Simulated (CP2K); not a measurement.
MoSe:

```
Mo Se
1.0
     4.09115    0.00000    0.00000
     2.04557    3.54304    0.00000
     2.04557    1.18101    3.34041
Mo Se
1 1
Direct
  0.00000 0.00000 0.00000
  0.50000 0.50000 0.50000
```

The cell was built by a generator and needn't be a form met in nature.

- Program: CP2K 2026.2
- Task: relaxation of cell and atoms
- Functional: PBE
- Dispersion: D4
- Potentials or basis: POTENTIAL_UZH Mo GTH-PBE-q14, Se GTH-PBE-q6; DZVP-MOLOPT-PBE-GTH basis
- Density cutoff: 6123 eV
- k mesh: 6 × 6 × 6
- Occupations: fermi-dirac, width 0.05 eV
- Spin: no spin polarisation

At the start: pressure -21.7 GPa; volume 24.21 Å³/atom.

Q: Where does the relaxation end?

A: Over 9 steps the energy falls by 636.8 meV/atom and the volume is 17.49 Å³/atom (-27.8 %); space group C2/m (No. 12, to 0.05 Å).

The path:
| step | energy change (eV) | largest force (eV/Å) | volume (Å³) |
| --- | --- | --- | --- |
| 1 | 0.0000 | 0.0000 | 48.42 |
| 2 | -0.1003 | 0.0000 | 47.68 |
| 3 | -1.0824 | 0.0000 | 39.08 |
| 4 | -1.1097 | 0.0000 | 31.56 |
| 5 | -1.2325 | 0.0000 | 36.66 |
| 6 | -1.2627 | 0.0000 | 35.75 |
| 7 | -1.2740 | 0.0000 | 34.90 |
| 8 | -1.2737 | 0.0000 | 34.97 |
| 9 | -1.2736 | 0.0000 | 34.97 |

Final structure:
```
Mo Se
1.0
     3.76265    0.00000    0.00000
     2.04495    3.16372    0.00000
     2.04495    1.18029    2.93808
Mo Se
1 1
Cartesian
  0.0000 0.0000 0.0000
  3.9263 2.1720 1.4690
```

Caveat: the volume moved by over 15 % at a fixed basis, so the end points are rough; the basis of atomic orbitals isn't converged, which shifts pressures, moduli and gaps; the run breaks the cell's symmetry a little; pairwise dispersion overbinds metals, which lowers pressure and volume.

Cost: the PBE+D4 cell relaxation behind this (2 atoms in its input) took 4.2 min on one thread of Intel Xeon 6975P-C (Granite Rapids). The command was `OMP_NUM_THREADS=1 cp2k.psmp -i mose_vcrelax.inp -o mose_vcrelax.out`. The host was shared, so the time is rough.
